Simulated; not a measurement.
# GaCl2O (SMILES [O][Ga]([Cl])[Cl]): UB3LYP/aug-cc-pVDZ

Aim: the vertical ionisation energy of GaCl2O at UB3LYP/aug-cc-pVDZ, from 2 runs. 

The results are computed with an electronic-structure code.

47 further runs of the same task are left out: 5 that didn't finish, 42 set aside as unsound or not needed.

**1. The molecule**

GaCl2O has 4 atoms, charge 0, and is taken as a doublet. SMILES: `[O][Ga]([Cl])[Cl]`. The coordinates come from a PBE0-D4/def2-TZVP relaxation.

Bond lengths: O1–Ga2 1.794 Å, Ga2–Cl3 2.110 Å, Ga2–Cl4 2.110 Å. Angles: O1–Ga2–Cl3 118.5°, O1–Ga2–Cl4 118.5°, Cl3–Ga2–Cl4 123.0°.

**2. The energy at UB3LYP/aug-cc-pVDZ**

The input, in.yaml:

```yaml
crystal:
  periodic: [false, false, false]
  atoms:
    - {symbol: O, position_ang: [0.746300, 1.055700, 1.312100]}
    - {symbol: Ga, position_ang: [0.035800, 0.016900, 0.034200]}
    - {symbol: Cl, position_ang: [0.760400, -1.952900, -0.180900]}
    - {symbol: Cl, position_ang: [-1.486800, 0.819800, -1.185700]}
basis:
  gaussian:
    orbitals: aug-cc-pVDZ
magnetization:
  spin_polarized: true
  initial_magnetization: 1
hamiltonian:
  xc: {name: B3LYP}
output: {orbitals: {seedname: orbitals}}
accuracy: high
```

Run with:

```sh
$ dft run in.yaml --threads 1 --pin off --max-ram 3480MiB --events-out events.jsonl --progress --plain --runs-dir runs
```

Log:

```text
Warning: RAYON_NUM_THREADS=1 ignored (pool sized by the plan → 1); use --threads N
Functional definition: B3LYP
  name "B3LYP"
  parameter a0 = 0.2
  parameter ax = 0.72
  parameter ac = 0.81
  exchange = (1 - a0 - ax)*slater_x + ax*b88_x + a0*exact_x
  correlation = (1 - ac)*vwn_rpa_c + ac*lyp_c
2216 factors; integrals over basis functions are off by at most 3.7e-9 eV
mean field evaluation 1: about -79456.3035 eV, gradient 5.5e1 eV
mean field evaluation 2: about -79239.6400 eV, gradient 1.3e2 eV
mean field evaluation 4: about -79468.8073 eV, gradient 2.8e1 eV
mean field evaluation 8: about -79473.4267 eV, gradient 8.6e-1 eV
mean field evaluation 16: about -79473.4856 eV, gradient 1.0e-3 eV
mean field evaluation 32: about -79473.4856 eV, gradient 9.0e-7 eV
mean field -79473.48560081 eV, -2920.5967267664 hartree, gradient 5.3e-8 eV, S^2 0.754352; 2 other end points of the search recorded, 0 dependent functions left out
reference -79473.48563777 eV, -2920.5967281247 hartree; 37, 36 occupied and 76, 77 virtual orbitals, 2216 factors
Total energy: -79473.48563777 eV, -2920.5967281247 hartree
```

Wall time 53 s (1 thread of Arm Neoverse V2, shared host); peak memory 0.67 GiB.

**3. The singlet cation**

The input, run.yaml:

```yaml
crystal:
  periodic: [false, false, false]
  atoms:
    - {symbol: O, position_ang: [0.746300, 1.055700, 1.312100]}
    - {symbol: Ga, position_ang: [0.035800, 0.016900, 0.034200]}
    - {symbol: Cl, position_ang: [0.760400, -1.952900, -0.180900]}
    - {symbol: Cl, position_ang: [-1.486800, 0.819800, -1.185700]}
basis:
  gaussian:
    orbitals: aug-cc-pVDZ
total_charge: 1
hamiltonian:
  xc: {name: B3LYP}
accuracy: high
output: {orbitals: {seedname: orbitals}}
```

Run with:

```sh
$ dft run run.yaml --threads 1 --pin off --max-ram 3480MiB --events-out events.jsonl --progress --plain --runs-dir runs
```

Log:

```text
Warning: RAYON_NUM_THREADS=1 ignored (pool sized by the plan → 1); use --threads N
[... 7 set-up lines as earlier in the session ...]
2215 factors; integrals over basis functions are off by at most 3.7e-9 eV
mean field evaluation 1: about -79432.7712 eV, gradient 1.0e2 eV
mean field evaluation 2: about -79180.7344 eV, gradient 2.1e2 eV
mean field evaluation 4: about -79459.7577 eV, gradient 1.5e1 eV
mean field evaluation 8: about -79460.2846 eV, gradient 6.5e0 eV
mean field evaluation 16: about -79460.4624 eV, gradient 3.4e-3 eV
mean field evaluation 32: about -79460.4624 eV, gradient 1.5e-6 eV
mean field evaluation 64: about -79456.6186 eV, gradient 2.2e1 eV
mean field -79460.46240583 eV, -2920.1181331782 hartree, gradient 4.6e-9 eV, S^2 0.000000; 6 other end points of the search recorded, 0 dependent functions left out
reference -79460.46244865 eV, -2920.1181347519 hartree; 36, 36 occupied and 77, 77 virtual orbitals, 2215 factors
Total energy: -79460.46244865 eV, -2920.1181347519 hartree
```

Run time: 35 s. Hardware: 1 thread of Arm Neoverse V2, shared host; peak memory 0.46 GiB.

**4. Results**

At UB3LYP/aug-cc-pVDZ:

| quantity | value |
| --- | --- |
| doublet GaCl2O: total energy | -2920.59673 Eh |
| doublet GaCl2O: HOMO energy (highest over α and β) | -9.22 eV |
| doublet GaCl2O: LUMO energy (lowest over α and β) | -5.47 eV |
| doublet GaCl2O: ⟨S²⟩ | 0.754 |
| singlet cation: total energy | -2920.11813 Eh |
| singlet cation: HOMO energy | -15.73 eV |
| singlet cation: LUMO energy | -14.54 eV |
| singlet cation: HOMO–LUMO gap | 1.19 eV |
| vertical ionisation energy (to the singlet cation) | 13.023 eV |

In words: Removing an electron at fixed nuclei costs 13.02 eV (300 kcal/mol). Only the singlet of the ionised species was computed; a triplet could lie lower.
